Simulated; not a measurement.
# SrHfO3 (perovskite): exact exchange against the cheap answer

Aim: see how the gap and pressure of SrHfO3 (perovskite) move with the amount and range of exact exchange, and what each run costs.

Method: DFT at several levels, plane waves, PAW.

**1. The system as given**

Symmetry: Pm-3m, No. 221, cubic system. The conventional cell has a = 4.069 Å, b = 4.069 Å, c = 4.069 Å, α = 90.00°, β = 90.00°, γ = 90.00°. Around Sr (site symmetry m-3m) lie 12 O at 2.88 Å. Around Hf (site symmetry m-3m) lie 6 O at 2.03 Å. Around O (site symmetry 4/mmm) lie 2 Hf at 2.03 Å and 4 Sr at 2.88 Å.

Coordinates:

```cif
data_structure
_symmetry_space_group_name_H-M 'Pm-3m'
_symmetry_Int_Tables_number 221
_cell_length_a 4.0690
_cell_length_b 4.0690
_cell_length_c 4.0690
_cell_angle_alpha 90.000
_cell_angle_beta 90.000
_cell_angle_gamma 90.000
_cell_volume 67.37
loop_
_atom_site_label
_atom_site_type_symbol
_atom_site_symmetry_multiplicity
_atom_site_Wyckoff_symbol
_atom_site_fract_x
_atom_site_fract_y
_atom_site_fract_z
_atom_site_occupancy
Sr1 Sr 1 a 0.00000 0.00000 0.00000 1
Hf1 Hf 1 b 0.50000 0.50000 0.50000 1
O1 O 3 c 0.00000 0.50000 0.50000 1
```

At PBE, an earlier run found 10.73 GPa for this cell of 13.474 Å³/atom (6×6×6 mesh), mesh gap 3.88 eV. The cell is compressed at this level.

All runs below keep this geometry.

Levels to run, all on a 4×4×4 mesh: PBE; PBE0 form (fraction 1/ε∞); HSE06. Hardware: 4 threads of Arm Neoverse V2, shared host.

**2. PBE**

input.yaml reads:

```yaml
crystal:
  lattice:
    - [4.0690007951, 0.0, 0.0]
    - [0.0, 4.0690007951, 0.0]
    - [0.0, 0.0, 4.0690007951]
  atoms:
    - { symbol: Sr, position: [0.0, 0.0, 0.0] }
    - { symbol: Hf, position: [0.5, 0.5, 0.5] }
    - { symbol: O, position: [0.0, 0.5, 0.5] }
    - { symbol: O, position: [0.5, 0.5, 0.0] }
    - { symbol: O, position: [0.5, 0.0, 0.5] }
basis:
  ecutwfc: 420
  ecutrho_ratio: 4
kpoints:
  mp_grid: { grid: [4, 4, 4] }
hamiltonian:
  xc: pbe
scf:
  occupations: { method: gaussian, width: 0.05 }
output:
  forces: true
  stress: true
  eigenvalues: true
  populations: true
  write_density: true
  write_potential: true
  elf: true
  volumetric_format: npy
```

Run with:

```bash
> dft run input.yaml --threads 4 --pin off --max-ram 8192MiB --backend cpu --events-out ev --progress --plain --runs-dir out
```

Output, shortened:

```text
Warning: RAYON_NUM_THREADS=4 ignored (pool sized by the plan → 4); use --threads N
[...]
Pseudopotentials: kind: paw
Pseudopotential: Sr, paw, valence charge 10, recommended cutoff 420 eV (normal), Sr.paw
Pseudopotential: Hf, paw, valence charge 26, recommended cutoff 420 eV (normal), Hf.paw
Pseudopotential: O, paw, valence charge 6, recommended cutoff 420 eV (normal), O.paw
Functional definition: PBE
[...]
Crystal: 5 atoms, lattice volume = 67.370 Å³
Basis set: ecut = 420 eV, 1357 PW (Γ), exchange–correlation on 60×60×60 points (8 copies of the dense FFT grid, shifted against one another)
Bands: 33, of which v1, the nominal top of the filled ones, is band 27 counted from 1 (26 counted from 0)
Symmetry: 48 space group operations
[...]
--- Forces (eV/Å), atoms counted from 1 ---
  atom   1  Sr     0.00000000    -0.00000000    -0.00000000
  atom   2  Hf     0.00000000     0.00000000    -0.00000000
  atom   3  O      0.00000000     0.00000000    -0.00000000
  atom   4  O     -0.00000000    -0.00000000     0.00000000
  atom   5  O      0.00000000    -0.00000000    -0.00000000
[...]
--- Stress (GPa, compression-positive) ---
       10.768133       0.000000       0.000000
        0.000000      10.768133       0.000000
        0.000000       0.000000      10.768133
  P = ⅓ Tr σ = 10.7681 GPa (107.681 kbar)
--- Band table (eV; the first three rows and the last of 10) ---
[...]
--- Löwdin populations: 5 sites ---
  site symbol       q [e]
     0     Sr      8.2368
     1     Hf     24.8850
     2      O      6.8515
     3      O      6.8515
     4      O      6.8515
  spilling = 0.005998 (of n_electrons = 54.000000)
```

Run time: 0.8 s. Hardware: 4 threads of Arm Neoverse V2, shared host; peak memory 0.36 GiB.

Result: volume 13.474 Å³/atom, pressure 10.77 GPa, mesh gap 3.88 eV.

Density in a lattice plane of the grid's cell (edges 4.07 and 4.07 Å, at 0.500 of the third edge), which holds Hf and O.

Ten even steps from ' ' (0.03 e/Å³) to '@' (31.50 e/Å³):
```
                    ....::....                  
                      ......                    
                                                
                                                
                                                
                                                
                    ..::::::..                  
....              ..--==++==--..              ..
::....          ..::++##%%##++::..          ....
::::..          ..--**%%@@%%**--..          ..::
::....          ..::++##%%##++::..          ....
....              ..--==++==--..              ..
                    ..::::::..                  
                                                
                                                
                                                
                                                
                      ......                    
                    ....::....                  
                    ..::::::..                  
```
Columns run along the first of these edges and rows up along the second, over one cell in 24 and 20 even steps from the bottom left corner. Atoms in the plane (fractional): Hf at (0.50, 0.50), O at (0.00, 0.50), O at (0.50, 0.00).

ELF in the same plane.

Ten even steps from '0' (0.02) to '9' (0.85):
```
000013689986668998631000
000012579999899997521000
110001357899999875310001
332110123455655432101123
665421001122222110012456
888642001244544210024688
999863113678887631136899
889974126899999862147998
568985237999999973258986
358985248999999984258985
568985237999999973258986
889974126899999862147998
999863113678887631136899
888642001244544210024688
665421001122222110012456
332110123455655432101123
110001357899999875310001
000012579999899997521000
000013689986668998631000
000024689974347998642000
```
Columns run along the first of these edges and rows up along the second, over one cell in 24 and 20 even steps from the bottom left corner. Atoms in the plane (fractional): Hf at (0.50, 0.50), O at (0.00, 0.50), O at (0.50, 0.00).

Both are smooth fields of the valence electrons: close to the nuclei they are not physical.

Maxima of ELF outside the ion cores: 0.84 in the shell around O, 0.6 Å from O.

(Continued in part 2 of 3.)
